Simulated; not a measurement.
# TaBr2: a trial structure relaxed, part 2 of 2

Where does this trial cell of TaBr2 go when cell and atoms are let free?

DFT PBE, scalar-relativistic, plane waves, PAW. The steps go on from the part before.

### 4 Full relaxation

Contents of input.yaml:

```yaml
crystal:
  lattice:
    - [0.0, 3.25714654, 3.25714654]
    - [3.25714654, 0.0, 3.25714654]
    - [3.25714654, 3.25714654, 0.0]
  atoms:
    - { symbol: Ta, position: [0.0, 0.0, 0.0], spin: 0.75 }
    - { symbol: Br, position: [0.25, 0.25, 0.25] }
    - { symbol: Br, position: [0.75, 0.75, 0.75] }
basis:
  ecutwfc: 420
kpoints:
  mp_grid: { grid: [12, 12, 12] }
hamiltonian:
  xc: pbe
scf:
  occupations: { method: gaussian, width: 0.1 }
output:
  forces: true
  stress: true
  eigenvalues: true
  populations: true
magnetization:
  spin_polarized: true
relax:
  adjacent_minimum: "off"
  f_tol: 0.01
  max_steps: 80
  cell: { stress_tol: 0.05 }
```

Started as:

```console
dft run input.yaml --threads 1 --pin off --max-ram 2560MiB --backend cpu --events-out ev --progress --plain --runs-dir out
```

Log:

```text
Warning: RAYON_NUM_THREADS=1 ignored (pool sized by the plan → 1); use --threads N
Engine: dft, aarch64-unknown-linux-gnu
Pseudopotentials: kind: paw
Pseudopotential: Ta, paw, valence charge 13, recommended cutoff 420 eV (normal), Ta.paw
Pseudopotential: Br, paw, valence charge 7, recommended cutoff 420 eV (normal), Br.paw
Functional definition: PBE
  parameter kappa = 0.804
  parameter beta = 0.06672455060314922
  exchange = pbe_x(kappa = kappa, mu = beta*pi^2/3)
  correlation = pbe_c(beta = beta)
Crystal: 3 atoms, lattice volume = 69.110 Å³
Basis set: ecut = 420 eV, 1363 PW (Γ), exchange–correlation on 64×64×64 points (8 copies of the dense FFT grid, shifted against one another)
Bands: 18, of which v1, the nominal top of the filled ones, is band 14 counted from 1 (13 counted from 0)
Symmetry: 48 space group operations
Space group: Fm-3m (ITA 225), of the structure as read, at distance tolerance 4.1e-5 Å
Magnetic group: BNS 225.116 (UNI 1618), of the structure as read, at distance tolerance 4.1e-5 Å
k-points: 72 of 1728
Non-local potential: Ta, projectors of the file, l = 0: 3, l = 1: 2, l = 2: 2, l = 3: 1
Non-local potential: Br, projectors of the file, l = 0: 2, l = 1: 2, l = 2: 2
PAW form: soft (Blöchl's): semilocal exchange-correlation on the pseudo side does not see the compensation charge
PAW one-centre angular grid: Ta, 590 points (default); XC on 64 Gauss nodes
PAW one-centre angular grid: Br, 110 points (default); XC on 64 Gauss nodes
Initial density: superposition of atomic densities (chi_scale 0.1, normalization cell, long waves kept (reshape's long-wave potential 0.00 eV rms))
Starting moments: Σ|m| = 0.75 μB on 1 of 3 sites
Initial wavefunctions: pseudopotential atomic-orbital guess
Functional: x = pbe(κ = 0.804, μ = 0.2195149727645171), c = pbe(β = 0.06672455060314922)
SCF iter   1: F=—  HF=-15498.377108 eV  |F-HF|=—  |Δ(HF+E_count)|=         —  Δρ=3.91e-2 (↑3.91e-2 ↓2.96e-2)  dr2=5.93e0  dr2_m=3.51e-2  M=0.833 μB ∫|m|=0.870 μB  β_m=0.30  ethr=3.10e-3  ⟨swp⟩=5.9  Hψ=13972  notcnv=0
Mixer restart at iter 1: flushing history
preconditioner: auto → Kerker (q_TF=auto, 2.333 Å⁻¹)  [metal: Δε(μ)=0.005 eV  Ē_g=8.390 eV  σ=0.100 eV  W_gap=0.03  n_scr=14 (ndim 8)  ℏωp=19.5 eV  f_vac=0.013  D(μ)=4.61/eV (n_scr^D=58)]
spin=Collinear: Kerker preconditioning applied to the charge; magnetization (m = ρ↑ − ρ↓) channel mixes plain (no charge-response kernel on spin).
SCF iter   2: F=—  HF=-15498.260747 eV  |F-HF|=—  |Δ(HF+E_count)|=   1.16e-1  Δρ=2.83e-2 (↑2.83e-2 ↓1.93e-2)  dr2=2.85e0  dr2_m=2.66e-2  M=0.926 μB ∫|m|=0.957 μB  β_m=0.63  ethr=3.10e-3  ⟨swp⟩=2.2  Hψ=4625  notcnv=0
SCF iter   3: F=—  HF=-15497.708344 eV  |F-HF|=—  |Δ(HF+E_count)|=   5.52e-1  Δρ=3.41e-3 (↑3.41e-3 ↓2.92e-3)  dr2=2.48e-2  dr2_m=4.22e-4  M=1.000 μB ∫|m|=1.076 μB  β_m=0.80  ethr=3.10e-3  ⟨swp⟩=3.1  Hψ=6015  notcnv=0
SCF iter   4: F=—  HF=-15497.791655 eV  |F-HF|=—  |Δ(HF+E_count)|=         —  Δρ=1.30e-3 (↑1.30e-3 ↓1.24e-3)  dr2=5.51e-3  dr2_m=1.44e-4  M=1.000 μB ∫|m|=1.081 μB  β_m=0.80  ethr=9.20e-5  ⟨swp⟩=2.5  Hψ=5565  notcnv=0
Mixer restart at iter 4: flushing history
SCF iter   5: F=—  HF=-15497.794290 eV  |F-HF|=—  |Δ(HF+E_count)|=   2.64e-3  Δρ=5.63e-4 (↑5.63e-4 ↓5.35e-4)  dr2=1.31e-3  dr2_m=1.42e-5  M=1.000 μB ∫|m|=1.083 μB  β_m=0.90  ethr=2.04e-5  ⟨swp⟩=2.7  Hψ=4015  notcnv=0  defer=4
SCF iter   6: F=—  HF=-15497.795041 eV  |F-HF|=—  |Δ(HF+E_count)|=   7.50e-4  Δρ=2.07e-4 (↑1.94e-4 ↓2.07e-4)  dr2=3.04e-4  dr2_m=1.79e-7  M=1.000 μB ∫|m|=1.083 μB  β_m=0.95  ethr=4.86e-6  ⟨swp⟩=2.1  Hψ=3541  notcnv=0  defer=4
SCF iter   7: F=—  HF=-15497.795340 eV  |F-HF|=—  |Δ(HF+E_count)|=   2.99e-4  Δρ=6.62e-5 (↑6.62e-5 ↓6.52e-5)  dr2=2.30e-5  dr2_m=1.36e-7  M=1.000 μB ∫|m|=1.083 μB  β_m=0.97  ethr=1.13e-6  ⟨swp⟩=2.0  Hψ=3670  notcnv=0  defer=4
SCF iter   8: F=—  HF=-15497.795395 eV  |F-HF|=—  |Δ(HF+E_count)|=   5.49e-5  Δρ=2.17e-5 (↑2.17e-5 ↓1.80e-5)  dr2=1.37e-6  dr2_m=2.04e-8  M=1.000 μB ∫|m|=1.082 μB  β_m=0.99  ethr=8.53e-8  ⟨swp⟩=2.0  Hψ=3983  notcnv=0  defer=4
SCF iter   9: F=—  HF=-15497.795397 eV  |F-HF|=—  |Δ(HF+E_count)|=   2.26e-6  Δρ=7.23e-6 (↑7.23e-6 ↓6.20e-6)  dr2=1.85e-7  dr2_m=3.89e-10  M=1.000 μB ∫|m|=1.082 μB  β_m=0.99  ethr=5.06e-9  ⟨swp⟩=2.1  Hψ=3911  notcnv=0  defer=4
SCF iter  10: F=—  HF=-15497.795397 eV  |F-HF|=—  |Δ(HF+E_count)|=   2.47e-7  Δρ=9.53e-7 (↑8.46e-7 ↓9.53e-7)  dr2=1.93e-9  dr2_m=3.24e-11  M=1.000 μB ∫|m|=1.082 μB  β_m=1.00  ethr=6.84e-10  ⟨swp⟩=2.1  Hψ=3772  notcnv=0  defer=4
iter 11 did not close the SCF: its close was put off until two iterations running show no level that it waits for move by more than its bar (scf_convergence_deferred on its scf_iter line)
SCF iter  11: F=-15497.795397 eV  HF=-15497.795397 eV  |F-HF|=7.64e-11  |Δ(HF+E_count)|=   8.58e-9  Δρ=1.49e-7 (↑1.37e-7 ↓1.49e-7)  dr2=5.29e-11  dr2_m=4.12e-13  M=1.000 μB ∫|m|=1.082 μB  β_m=1.00  ethr=7.15e-12  ⟨swp⟩=2.2  Hψ=8404  notcnv=0
iter 12 did not close the SCF: its close was put off until two iterations running show no level that it waits for move by more than its bar (scf_convergence_deferred on its scf_iter line)
SCF iter  12: F=-15497.795397 eV  HF=-15497.795397 eV  |F-HF|=9.09e-12  |Δ(HF+E_count)|=  1.24e-10  Δρ=3.36e-8 (↑3.36e-8 ↓3.17e-8)  dr2=4.25e-12  dr2_m=1.37e-14  M=1.000 μB ∫|m|=1.082 μB  β_m=1.00  ethr=1.00e-12  ⟨swp⟩=1.0  Hψ=6670  notcnv=0
SCF iter  13: F=-15497.795397 eV  HF=-15497.795397 eV  |F-HF|=1.82e-12  |Δ(HF+E_count)|=  1.27e-11  Δρ=8.98e-9 (↑8.35e-9 ↓8.98e-9)  dr2=3.21e-13  dr2_m=1.67e-15  M=1.000 μB ∫|m|=1.082 μB  ethr=1.00e-12  ⟨swp⟩=1.0  Hψ=5760  notcnv=0
SCF 1 converged in 13 iterations: F = -15497.795397 eV  dr2 = 3.21e-13
relax step   1: F+E_penalty+E_count = -15497.79539710 eV  Δ(F+E_penalty+E_count) = +0.000e0 eV  max|allowed force component| = 3.855e-17 eV/Å  Δτ_max = 0.0000 Å  P = -1.824 GPa  Ω = 69.110 Å³  (13 SCF iters, dr2 threshold 1.00e-7 eV, accepted)
Crystal: 3 atoms, lattice volume = 66.104 Å³
Basis set: ecut = 420 eV, 1291 PW (Γ), exchange–correlation on 64×64×64 points (8 copies of the dense FFT grid, shifted against one another)
Initial density: handed on by an earlier stage of this run
Starting moments: Σ|m| = 0.75 μB on 1 of 3 sites; this step starts from the density that it was given
Initial wavefunctions: those handed on with the density
iter 1 solved again at ethr=6.29e-5 eV; its pass at ethr=3.10e-3 eV (dr2=1.70e-2 eV) is discarded
SCF iter   1: F=—  HF=-15497.799399 eV  |F-HF|=—  |Δ(HF+E_count)|=         —  Δρ=1.83e-3 (↑1.63e-3 ↓1.83e-3)  dr2=1.72e-2  dr2_m=1.55e-4  M=1.000 μB ∫|m|=1.073 μB  β_m=0.30  ethr=6.29e-5  ⟨swp⟩=1.0  Hψ=15066  notcnv=0
preconditioner: auto → Kerker (q_TF=auto, 2.350 Å⁻¹)  [metal: Δε(μ)=0.010 eV  Ē_g=9.409 eV  σ=0.100 eV  W_gap=0.06  n_scr=14 (ndim 8)  ℏωp=19.9 eV  f_vac=0.019  D(μ)=2.68/eV (n_scr^D=14)]
spin=Collinear: Kerker preconditioning applied to the charge; magnetization (m = ρ↑ − ρ↓) channel mixes plain (no charge-response kernel on spin).
SCF iter   2: F=—  HF=-15497.800181 eV  |F-HF|=—  |Δ(HF+E_count)|=   7.81e-4  Δρ=1.37e-3 (↑1.23e-3 ↓1.37e-3)  dr2=9.63e-3  dr2_m=9.70e-5  M=1.000 μB ∫|m|=1.074 μB  β_m=0.65  ethr=6.29e-5  ⟨swp⟩=1.0  Hψ=2592  notcnv=0
SCF iter   3: F=—  HF=-15497.798434 eV  |F-HF|=—  |Δ(HF+E_count)|=   1.75e-3  Δρ=2.71e-4 (↑2.71e-4 ↓2.41e-4)  dr2=2.22e-4  dr2_m=1.83e-6  M=1.000 μB ∫|m|=1.074 μB  β_m=0.82  ethr=3.57e-5  ⟨swp⟩=2.2  Hψ=3696  notcnv=0
SCF iter   4: F=—  HF=-15497.798805 eV  |F-HF|=—  |Δ(HF+E_count)|=   3.71e-4  Δρ=7.38e-5 (↑7.38e-5 ↓7.20e-5)  dr2=2.99e-5  dr2_m=1.82e-8  M=1.000 μB ∫|m|=1.075 μB  β_m=0.91  ethr=8.23e-7  ⟨swp⟩=2.2  Hψ=4118  notcnv=0
SCF iter   5: F=—  HF=-15497.798819 eV  |F-HF|=—  |Δ(HF+E_count)|=   1.44e-5  Δρ=3.22e-5 (↑3.16e-5 ↓3.22e-5)  dr2=6.07e-6  dr2_m=5.33e-9  M=1.000 μB ∫|m|=1.075 μB  β_m=0.96  ethr=1.11e-7  ⟨swp⟩=2.2  Hψ=3590  notcnv=0
SCF iter   6: F=—  HF=-15497.798828 eV  |F-HF|=—  |Δ(HF+E_count)|=   8.98e-6  Δρ=1.05e-5 (↑1.02e-5 ↓1.05e-5)  dr2=3.45e-7  dr2_m=7.67e-10  M=1.000 μB ∫|m|=1.074 μB  β_m=0.98  ethr=2.25e-8  ⟨swp⟩=2.0  Hψ=3706  notcnv=0
iter 7 did not close the SCF: its close was put off until two iterations running show no level that it waits for move by more than its bar (scf_convergence_deferred on its scf_iter line)
SCF iter   7: F=-15497.798829 eV  HF=-15497.798829 eV  |F-HF|=3.67e-8  |Δ(HF+E_count)|=   1.13e-6  Δρ=3.78e-6 (↑3.78e-6 ↓3.17e-6)  dr2=6.56e-8  dr2_m=2.03e-10  M=1.000 μB ∫|m|=1.074 μB  β_m=0.99  ethr=1.11e-9  ⟨swp⟩=3.9  Hψ=12300  notcnv=0
iter 8 did not close the SCF: its close was put off until two iterations running show no level that it waits for move by more than its bar (scf_convergence_deferred on its scf_iter line)
SCF iter   8: F=-15497.798829 eV  HF=-15497.798829 eV  |F-HF|=3.18e-10  |Δ(HF+E_count)|=   5.72e-9  Δρ=5.43e-7 (↑5.25e-7 ↓5.43e-7)  dr2=1.37e-9  dr2_m=9.64e-12  M=1.000 μB ∫|m|=1.074 μB  β_m=0.99  ethr=2.43e-10  ⟨swp⟩=2.0  Hψ=8108  notcnv=0
SCF iter   9: F=-15497.798829 eV  HF=-15497.798829 eV  |F-HF|=4.73e-11  |Δ(HF+E_count)|=   1.25e-9  Δρ=1.27e-7 (↑1.27e-7 ↓1.22e-7)  dr2=7.59e-11  dr2_m=2.43e-13  M=1.000 μB ∫|m|=1.074 μB  ethr=5.09e-12  ⟨swp⟩=1.0  Hψ=6880  notcnv=0
the search or the solves at the SCF's close seem to have found levels that the self-consistency loop had missed (the run counts 3). By its estimate they hold under 1e-12 electrons; where the run keeps them, the occupations were computed again with them
SCF 2 converged in 9 iterations: F = -15497.798829 eV  dr2 = 7.59e-11
relax step   2: F+E_penalty+E_count = -15497.79882938 eV  Δ(F+E_penalty+E_count) = -3.432e-3 eV  max|allowed force component| = 1.789e-16 eV/Å  Δτ_max = 0.0000 Å  P = +1.665 GPa  Ω = 66.104 Å³  energy of the carried Pulay correction = +4.457e-4 eV  (9 SCF iters, dr2 threshold 3.00e-7 eV, accepted)
Crystal: 3 atoms, lattice volume = 67.505 Å³
iter 1 solved again at ethr=6.96e-6 eV; its pass at ethr=3.10e-3 eV (dr2=1.88e-3 eV) is discarded
SCF iter   1: F=—  HF=-15497.803927 eV  |F-HF|=—  |Δ(HF+E_count)|=         —  Δρ=6.35e-4 (↑5.91e-4 ↓6.35e-4)  dr2=1.86e-3  dr2_m=3.46e-5  M=1.000 μB ∫|m|=1.079 μB  β_m=0.65  ethr=6.96e-6  ⟨swp⟩=1.2  Hψ=14798  notcnv=0
preconditioner: auto → Kerker (q_TF=auto, 2.158 Å⁻¹)  [metal: Δε(μ)=0.005 eV  Ē_g=9.305 eV  σ=0.100 eV  W_gap=0.03  n_scr=14 (ndim 8)  ℏωp=19.7 eV  f_vac=0.024  D(μ)=2.77/eV (n_scr^D=14)]
spin=Collinear: Kerker preconditioning applied to the charge; magnetization (m = ρ↑ − ρ↓) channel mixes plain (no charge-response kernel on spin).
SCF iter   2: F=—  HF=-15497.805326 eV  |F-HF|=—  |Δ(HF+E_count)|=   1.40e-3  Δρ=4.00e-4 (↑3.64e-4 ↓4.00e-4)  dr2=8.40e-4  dr2_m=9.48e-6  M=1.000 μB ∫|m|=1.078 μB  β_m=0.57  ethr=6.87e-6  ⟨swp⟩=2.0  Hψ=2942  notcnv=0
SCF iter   3: F=—  HF=-15497.805138 eV  |F-HF|=—  |Δ(HF+E_count)|=   1.89e-4  Δρ=1.03e-4 (↑8.07e-5 ↓1.03e-4)  dr2=2.49e-5  dr2_m=5.68e-7  M=1.000 μB ∫|m|=1.078 μB  β_m=0.79  ethr=3.11e-6  ⟨swp⟩=2.0  Hψ=3713  notcnv=0
SCF iter   4: F=—  HF=-15497.805357 eV  |F-HF|=—  |Δ(HF+E_count)|=   2.20e-4  Δρ=5.02e-5 (↑5.02e-5 ↓4.32e-5)  dr2=1.06e-5  dr2_m=2.36e-8  M=1.000 μB ∫|m|=1.078 μB  β_m=0.90  ethr=9.23e-8  ⟨swp⟩=2.1  Hψ=4212  notcnv=0
SCF iter   5: F=—  HF=-15497.805382 eV  |F-HF|=—  |Δ(HF+E_count)|=   2.50e-5  Δρ=1.91e-5 (↑1.91e-5 ↓1.74e-5)  dr2=2.16e-6  dr2_m=3.12e-9  M=1.000 μB ∫|m|=1.078 μB  β_m=0.92  ethr=3.94e-8  ⟨swp⟩=2.0  Hψ=4440  notcnv=0
SCF iter   6: F=—  HF=-15497.805385 eV  |F-HF|=—  |Δ(HF+E_count)|=   2.63e-6  Δρ=8.86e-6 (↑8.81e-6 ↓8.86e-6)  dr2=5.60e-7  dr2_m=8.99e-11  M=1.000 μB ∫|m|=1.078 μB  β_m=0.96  ethr=7.99e-9  ⟨swp⟩=2.0  Hψ=3614  notcnv=0
SCF iter   7: F=—  HF=-15497.805386 eV  |F-HF|=—  |Δ(HF+E_count)|=   7.10e-7  Δρ=2.26e-6 (↑2.01e-6 ↓2.26e-6)  dr2=2.57e-8  dr2_m=1.47e-11  M=1.000 μB ∫|m|=1.078 μB  β_m=0.98  ethr=2.08e-9  ⟨swp⟩=2.0  Hψ=3728  notcnv=0
SCF iter   8: F=-15497.805386 eV  HF=-15497.805386 eV  |F-HF|=7.28e-10  |Δ(HF+E_count)|=   5.34e-8  Δρ=5.24e-7 (↑5.24e-7 ↓4.77e-7)  dr2=1.31e-9  dr2_m=2.54e-12  M=1.000 μB ∫|m|=1.078 μB  ethr=9.52e-11  ⟨swp⟩=2.1  Hψ=8816  notcnv=0
the search or the solves at the SCF's close seem to have found levels that the self-consistency loop had missed (the run counts 4). By its estimate they hold under 1e-12 electrons; where the run keeps them, the occupations were computed again with them
SCF 3 converged in 8 iterations: F = -15497.805386 eV  dr2 = 1.31e-9
relax step   3: F+E_penalty+E_count = -15497.80538586 eV  Δ(F+E_penalty+E_count) = -6.556e-3 eV  max|allowed force component| = 1.326e-16 eV/Å  Δτ_max = 0.0000 Å  P = -0.080 GPa  Ω = 67.505 Å³  energy of the carried Pulay correction = +2.355e-4 eV  (8 SCF iters, dr2 threshold 3.00e-7 eV, accepted)
[... 11 lines left out ...]
relax step   4: F+E_penalty+E_count = -15497.80541297 eV  Δ(F+E_penalty+E_count) = -2.711e-5 eV  max|allowed force component| = 8.635e-17 eV/Å  Δτ_max = 0.0000 Å  P = -0.002 GPa  Ω = 67.438 Å³  energy of the carried Pulay correction = +2.455e-4 eV  (6 SCF iters, dr2 threshold 1.61e-8 eV, accepted)
Initial wavefunctions: pseudopotential atomic-orbital guess (no wavefunctions were taken with the density)
iter 1 solved again at ethr=5.68e-9 eV; its pass at ethr=3.10e-3 eV (dr2=1.53e-6 eV) is discarded
SCF iter   1: F=—  HF=-15497.805172 eV  |F-HF|=—  |Δ(HF+E_count)|=         —  Δρ=1.28e-5 (↑1.28e-5 ↓1.16e-5)  dr2=4.93e-8  dr2_m=2.42e-9  M=1.000 μB ∫|m|=1.078 μB  β_m=0.65  ethr=5.68e-9  ⟨swp⟩=4.8  Hψ=24476  notcnv=0
spin=Collinear: Kerker preconditioning applied to the charge; magnetization (m = ρ↑ − ρ↓) channel mixes plain (no charge-response kernel on spin).
SCF iter   2: F=—  HF=-15497.805173 eV  |F-HF|=—  |Δ(HF+E_count)|=   2.29e-7  Δρ=4.85e-6 (↑4.85e-6 ↓4.42e-6)  dr2=7.59e-9  dr2_m=3.48e-10  M=1.000 μB ∫|m|=1.078 μB  β_m=0.65  ethr=1.83e-10  ⟨swp⟩=2.6  Hψ=4535  notcnv=0
SCF iter   3: F=—  HF=-15497.805173 eV  |F-HF|=—  |Δ(HF+E_count)|=   1.73e-8  Δρ=2.97e-7 (↑2.97e-7 ↓2.78e-7)  dr2=1.52e-10  dr2_m=1.93e-12  M=1.000 μB ∫|m|=1.078 μB  β_m=0.82  ethr=2.81e-11  ⟨swp⟩=2.0  Hψ=4448  notcnv=0
SCF iter   4: F=—  HF=-15497.805173 eV  |F-HF|=—  |Δ(HF+E_count)|=  1.53e-10  Δρ=7.28e-8 (↑7.28e-8 ↓6.89e-8)  dr2=2.33e-11  dr2_m=7.06e-14  M=1.000 μB ∫|m|=1.078 μB  β_m=0.91  ethr=1.00e-12  ⟨swp⟩=2.2  Hψ=3857  notcnv=0
SCF iter   5: F=-15497.805173 eV  HF=-15497.805173 eV  |F-HF|=9.09e-12  |Δ(HF+E_count)|=  2.73e-11  Δρ=3.85e-8 (↑3.85e-8 ↓3.54e-8)  dr2=7.03e-12  dr2_m=1.39e-14  M=1.000 μB ∫|m|=1.078 μB  ethr=1.00e-12  ⟨swp⟩=5.3  Hψ=12594  notcnv=0
SCF 5 converged in 5 iterations: F = -15497.805173 eV  dr2 = 7.03e-12
relax step   5: F+E_penalty+E_count = -15497.80517265 eV  Δ(F+E_penalty+E_count) = +2.403e-4 eV  max|allowed force component| = 6.785e-17 eV/Å  Δτ_max = 0.0000 Å  P = -0.002 GPa  Ω = 67.438 Å³  stress off target by 2.44e-3 GPa  SCF on the basis re-selected at this cell (its energy is not comparable with the rows above)  (5 SCF iters)
basis re-selected at this cell: Δ(F+E_penalty+E_count) = +2.403e-4 eV, ΔP = -0.001 GPa vs the last step (what re-selecting the basis moved, of the pressure what is left beyond the Pulay correction that the steps carried, after the strain that the cell walked since its last selection, with what the two solves' SCF thresholds leave and, on support functions, any second-order correction that the steps lacked; it is no measure of the basis error at this ecutwfc). This SCF's stress stands 2.44e-3 GPa from its target on what of the cell is left free (relax.cell.stress_tol is 5.00e-2 GPa) and its largest allowed force component is 6.78e-17 eV/Å (relax.f_tol is 1.00e-2 eV/Å): within both
SCF converged after 5 iterations
Magnetization: 1.0000 μB (14.0000 up, 13.0000 down)
Absolute magnetization: 1.0782 μB (∫|ρ↑−ρ↓|, with the PAW one-centre terms)
Spin contamination: 0.0105 ħ² per cell (⟨S²⟩ above its minimum at these occupations)
Per-site moments (μB) at R_I (Å): [(0.6734334546534388, 1.154105332018374), (-0.008007104842189796, 1.1541053320183743), (-0.008007104842189828, 1.154105332018374)]
Free energy (F): -15497.805173 eV
Harris-Foulkes:  -15497.805173 eV  (|F-HF|=9.09e-12)
Internal energy: -15497.791412 eV  (E = F + TS)
E sigma→0 (E₀):  -15497.798293 eV
Entropy (-TS):   -0.013760 eV (-4.587 meV/atom)
Fermi energy:    11.344712 eV
--- Per-component energies (eV) ---
  E_band       = -187.496557
  E_kinetic    = 635.025939
  E_local      = -1254.359464  (includes V_loc(G=0)·N_el)
  E_nonlocal   = 154.698776
  E_hartree    = 411.844262
  E_xc         = -746.557840
  E_vxc        = -410.448208  (∫ρ·V_xc dr)
  E_paw        = -12890.098986  (= ΣΔE_a)
  E_vpaw       = -136.102312  (= ΣTr[D̂ρ^β])
  E_aug_tail   = 0.000176  (compensation charges beyond the density's cutoff)
  E_ewald      = -1808.344275
  E_smearing   = -0.013760  (= −TS)
  E_closure    = 0.000000  (closes the sum)
  Σ components = -15497.805173   (vs F -15497.805173, Δ=0.00e0)
--- Forces (eV/Å), atoms counted from 1 ---
  atom   1  Ta    -0.00000000     0.00000000     0.00000000
  atom   2  Br     0.00000000     0.00000000     0.00000000
  atom   3  Br    -0.00000000    -0.00000000    -0.00000000
  max |Σ_I F_I| component: 7.40e-17 eV/Å
--- Stress (GPa, compression-positive) ---
       -0.002443       0.000000       0.000000
        0.000000      -0.002443       0.000000
        0.000000      -0.000000      -0.002443
  P = ⅓ Tr σ = -0.0024 GPa (-0.024 kbar)
--- Band table (eV; the first three rows and the last of 144) ---
  k-point 0 ↑: bands = ["-57.7785", "-24.3526", "-24.3526", "-24.3526", "-7.2996", "-5.0630", "3.9254", "3.9254", "3.9254", "7.4628", "7.4628", "7.4628", "10.0481", "10.0481", "11.8221", "14.3039", "14.3039", "14.3039"]
  k-point 1 ↑: bands = ["-57.7784", "-24.3537", "-24.3527", "-24.3527", "-7.2579", "-5.1105", "3.9646", "3.9646", "4.0225", "7.2027", "7.3170", "7.3170", "10.1769", "10.1769", "12.1315", "13.4211", "13.9217", "13.9217"]
  k-point 2 ↑: bands = ["-57.7784", "-24.3567", "-24.3531", "-24.3531", "-7.1375", "-5.2428", "4.0785", "4.0785", "4.2836", "6.6088", "6.9752", "6.9752", "10.4333", "10.4333", "12.6334", "12.8600", "13.6538", "13.6538"]
  k-point 71 ↓: bands = ["-57.4603", "-23.9212", "-23.9212", "-23.9149", "-6.1080", "-6.1080", "3.0150", "3.5786", "5.5067", "5.5067", "7.1972", "8.2220", "11.4021", "11.6086", "12.3544", "12.3544", "13.3499", "14.9324"]
--- Relaxed structure (4 steps of the walk, 4 accepted, 1 SCFs on fresh bases) ---
  F+E_penalty+E_count = -15497.80517265 eV   max|allowed force component| = 6.785e-17 eV/Å   (the final SCF, on the basis selected at the relaxed cell)
  cell:  # Å, volume = 67.4377 Å³
    - [-3.8533750989800436e-34, 3.230657086613289, 3.230657086613289]
    - [3.230657086613289, -1.0063359765866037e-33, 3.230657086613289]
    - [3.230657086613289, 3.230657086613289, -1.4330733842518846e-34]
  atoms:
    - { symbol: Ta, position: [2.9926540002030824e-34, -4.3738789233737355e-34, -2.1755190772422203e-34] }
    - { symbol: Br, position: [0.25, 0.25, 0.25] }
    - { symbol: Br, position: [0.75, 0.75, 0.75] }
--- Löwdin populations: 3 sites ---
  site symbol       q [e]    m [muB]
     0     Ta     12.8394     1.0268
     1     Br      6.9643    -0.0214
     2     Br      6.9643    -0.0214
  spilling = 0.008593 (of n_electrons = 27.000000)
```

Wall time 63 s (1 thread of Arm Neoverse V2, shared host); peak memory 0.45 GiB.

Relaxation path:

```csv
step,E - E(step 1) (eV/cell),largest force component (eV/Å),pressure (GPa),volume (Å³)
1,0.0000,0.0000,-1.82,69.11
2,-0.0034,0.0000,1.66,66.10
3,-0.0100,0.0000,-0.08,67.50
4,-0.0100,0.0000,0.00,67.44
5,-0.0098,0.0000,0.00,67.44
```

Step 1 is the start. Step 5 repeats the geometry before it on a plane-wave basis chosen anew for that cell, so its energy need not be comparable with the rows above.

Lengths and angles in the start's conventional setting:

|  | before | after | change |
| --- | --- | --- | --- |
| a (Å) | 6.514 | 6.461 | -0.8 % |
| b (Å) | 6.514 | 6.461 | -0.8 % |
| c (Å) | 6.514 | 6.461 | -0.8 % |
| volume (Å³/atom) | 23.04 | 22.48 | -2.4 % |
| shortest distance (Å) | 2.821 | 2.798 | -0.8 % |
| space group (0.01 Å) | Fm-3m | Fm-3m | same |

The run keeps the 48 symmetry operations of the start, so it could not have lowered the symmetry.

By site:

| atom | moment in the atom's sphere (μB) | Löwdin electrons |
| --- | --- | --- |
| Ta1 | 0.67 | 12.84 |
| Br2 | -0.01 | 6.96 |
| Br3 | -0.01 | 6.96 |

The Löwdin counts miss 0.23 of the 27 electrons, which the atomic orbitals do not span, so they are no charges.

### 5 Results

What follows sums up all 2 parts. Changes of volume or cell count from the first structure of part 1.

| quantity | value |
| --- | --- |
| symmetry at the end (tolerance 0.05 Å) | space group Fm-3m (No. 225) |
| conventional cell | a = 6.461 Å, b = 6.461 Å, c = 6.461 Å, α = 90.00°, β = 90.00°, γ = 90.00° |
| volume | 22.48 Å³/atom |
| energy over the elements | +0.27 eV/atom |
| gap on the mesh | none (metal) |
| total moment | 1.00 μB/cell |

What this shows: The space group Fm-3m (No. 225) is kept, and the volume per atom shrinks by 2.4 % from the first guess. The formation energy is positive, so the separate elements lie lower. No finished test with a distortion of lower symmetry is shown, so the end may be a saddle point. Spin-orbit coupling is left out for Ta. An odd count of electrons in a cell without spin polarisation forces a partly filled band, so those cells are metals by count; spin or a larger cell could change that. Other magnetic orders were not searched.
